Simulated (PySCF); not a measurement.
# SiHSBr (SMILES S[Si]Br) at 5 levels

Wanted: a comparison of 5 runs (MP2/pc-0, MP2/pc-1, MP2/aug-pc-1, MP2/pc-2, MP2/aug-pc-2) of SiHSBr. 

The calculation is run with PySCF 2.14.0.

### Step 1. The system as given

The species is SiHSBr (4 atoms), meant as a singlet with charge 0. As SMILES, `S[Si]Br`. Geometry: relaxed at PBE0-D4/def2-TZVP.

Bond lengths: S1–Si2 2.132 Å, Si2–Br3 2.258 Å, S1–H4 1.347 Å. Angles: S1–Si2–Br3 97.0°, Si2–S1–H4 93.1°.

### Step 2. The energy at MP2/pc-0 (run 1)

run.py

```python
from pyscf import gto, scf, mp

mol = gto.M(
    atom='''
S     -0.189162     1.812058    -1.104923
Si    -0.564650    -1.717572     0.800866
Br     3.508277    -2.088903     2.016905
H     -2.649585     1.880466    -1.751209
''',
    unit='bohr',
    basis='pc-0',
    max_memory=1860,
    charge=0,
    verbose=4,
)

hf = scf.RHF(mol)
hf.conv_tol = 1e-10
hf.kernel()
if not hf.converged:
    hf = hf.newton().run(hf.mo_coeff, hf.mo_occ)

pt = mp.MP2(hf, frozen=19).run()
etot = pt.e_tot
print(f'total energy: {etot:.8f} hartree')
```

Command:

```sh
$ OMP_NUM_THREADS=1 python run.py
```

What it wrote:

```text
PySCF version 2.14.0

[... 58 lines left out ...]
converged SCF energy = -3257.18165400532
[... 1 line left out ...]
******** <class 'pyscf.mp.mp2.RMP2'> ********
nocc = 14, nmo = 31
frozen orbitals 19
E(RMP2) = -3257.27699069126  E_corr = -0.0953366859448111
E(SCS-RMP2) = -3257.28028445859  E_corr = -0.0986304532746565
E_corr(same-spin) = -0.0182002729143656
E_corr(oppo-spin) = -0.0771364130304455
total energy: -3257.27699069 hartree
```

Run time: 1.1 s. Hardware: 1 thread of Arm Neoverse V1, shared host; peak memory 0.12 GiB.

### Step 3. The energy at MP2/pc-1 (run 2)

mol.xyz

```xyz
4
BrHSSi
S     -0.100100     0.958900    -0.584700
Si    -0.298800    -0.908900     0.423800
Br     1.856500    -1.105400     1.067300
H     -1.402100     0.995100    -0.926700
```

calc.py

```python
from pyscf import gto, scf, mp

mol = gto.M(
    atom='mol.xyz',
    max_memory=1860,
    basis='pc-1',
    verbose=3,
    spin=0,
)

mf = scf.RHF(mol)
mf.conv_tol = 1e-10
mf.kernel()
if not mf.converged:
    mf = mf.newton().run(mf.mo_coeff, mf.mo_occ)

pt = mp.MP2(mf, frozen=19).run()
etot = pt.e_tot
print(f'total energy: {etot:.8f} hartree')
```

Command:

```sh
$ OMP_NUM_THREADS=1 python calc.py
```

What it wrote:

```text
converged SCF energy = -3259.36522571087
E(RMP2) = -3259.69292783451  E_corr = -0.327702123642223
E(SCS-RMP2) = -3259.68450107275  E_corr = -0.319275361880817
total energy: -3259.69292783 hartree
```

Run time: 1.9 s. Hardware: 1 thread of Arm Neoverse V1, shared host; peak memory 0.15 GiB.

Runs 3 to 4 aren't shown in full; the table further down has their settings and results.

### Step 4. A single-point energy at MP2/aug-pc-2 (run 5)

job.py

```python
# S[Si]Br
from pyscf import gto, mp

molecule = gto.M(
    atom='S -0.100100 0.958900 -0.584700; Si -0.298800 -0.908900 0.423800; Br 1.856500 -1.105400 1.067300; H -1.402100 0.995100 -0.926700',
    spin=0,
    verbose=3,
    basis='aug-pc-2',
    max_memory=1860,
)

mf = molecule.RHF()
mf.conv_tol = 1e-10
mf.kernel()
if not mf.converged:
    mf = mf.newton().run(mf.mo_coeff, mf.mo_occ)

pt = mp.MP2(mf, frozen=19).run()
e_tot = pt.e_tot
print('E = %.10f Eh' % e_tot)
```

Command:

```sh
$ OMP_NUM_THREADS=1 python job.py
```

What it wrote:

```text
converged SCF energy = -3259.55949156281
E(RMP2) = -3260.05480406653  E_corr = -0.495312503721797
E(SCS-RMP2) = -3260.04133427072  E_corr = -0.481842707916162
E = -3260.0548040665 Eh
```

Wall time 26 s (1 thread of Arm Neoverse V1, shared host); peak memory 1.4 GiB.

### Step 5. The series

```csv
run,level,energy (Eh),dipole moment (D) of the reference,HOMO energy (eV),LUMO energy (eV),wall time
1,MP2/pc-0,-3257.276991,2.04,-8.74,0.75,1.1 s
2,MP2/pc-1,-3259.692928,2.43,-9.64,0.33,1.9 s
3,MP2/aug-pc-1,-3259.726403,2.04,-9.63,0.24,3.9 s
4,MP2/pc-2,-3260.034685,2.17,-9.58,0.33,8.1 s
5,MP2/aug-pc-2,-3260.054804,1.96,-9.57,0.28,26 s
```

Convergence of the HOMO energy (Hartree–Fock orbitals) of singlet SiHSBr with the basis set, against the last point:

```csv
basis set,from the last (eV),wall time
pc-0,+0.8291,1.1 s
pc-1,-0.0780,1.9 s
aug-pc-1,-0.0675,3.9 s
pc-2,-0.0169,8.1 s
aug-pc-2,+0.0000,26 s
```

Convergence of the total energy of singlet SiHSBr with the basis set, against the last point:

```csv
basis set,from the last (mEh),wall time
pc-0,+2777.813,1.1 s
pc-1,+361.876,1.9 s
aug-pc-1,+328.401,3.9 s
pc-2,+20.119,8.1 s
aug-pc-2,+0.000,26 s
```

### Step 6. Summary of results

| quantity | value |
| --- | --- |
| run 5: total energy | -3260.05480 Eh |
| run 5: dipole moment (Hartree–Fock density) | 1.96 D |
| run 5: HOMO energy (Hartree–Fock orbitals) | -9.57 eV |
| run 5: LUMO energy (Hartree–Fock orbitals) | 0.28 eV |
| run 5: HOMO–LUMO gap (Hartree–Fock orbitals) | 9.85 eV |
| run 5: correlation energy (19 core orbitals frozen) | -495.3 mEh |

In words: For the HOMO energy (Hartree–Fock orbitals) of singlet SiHSBr to stay within 0.1 eV of the last point, pc-1 is the first point of the series from which all later ones do (1.9 s against 26 s). For the HOMO energy (Hartree–Fock orbitals) of singlet SiHSBr to stay within 0.02 eV of the last point, pc-2 is the first point of the series from which all later ones do (8.1 s against 26 s). Over the runs the total energy spans 75.588 eV. All runs together took 41 s, the longest 26 s.
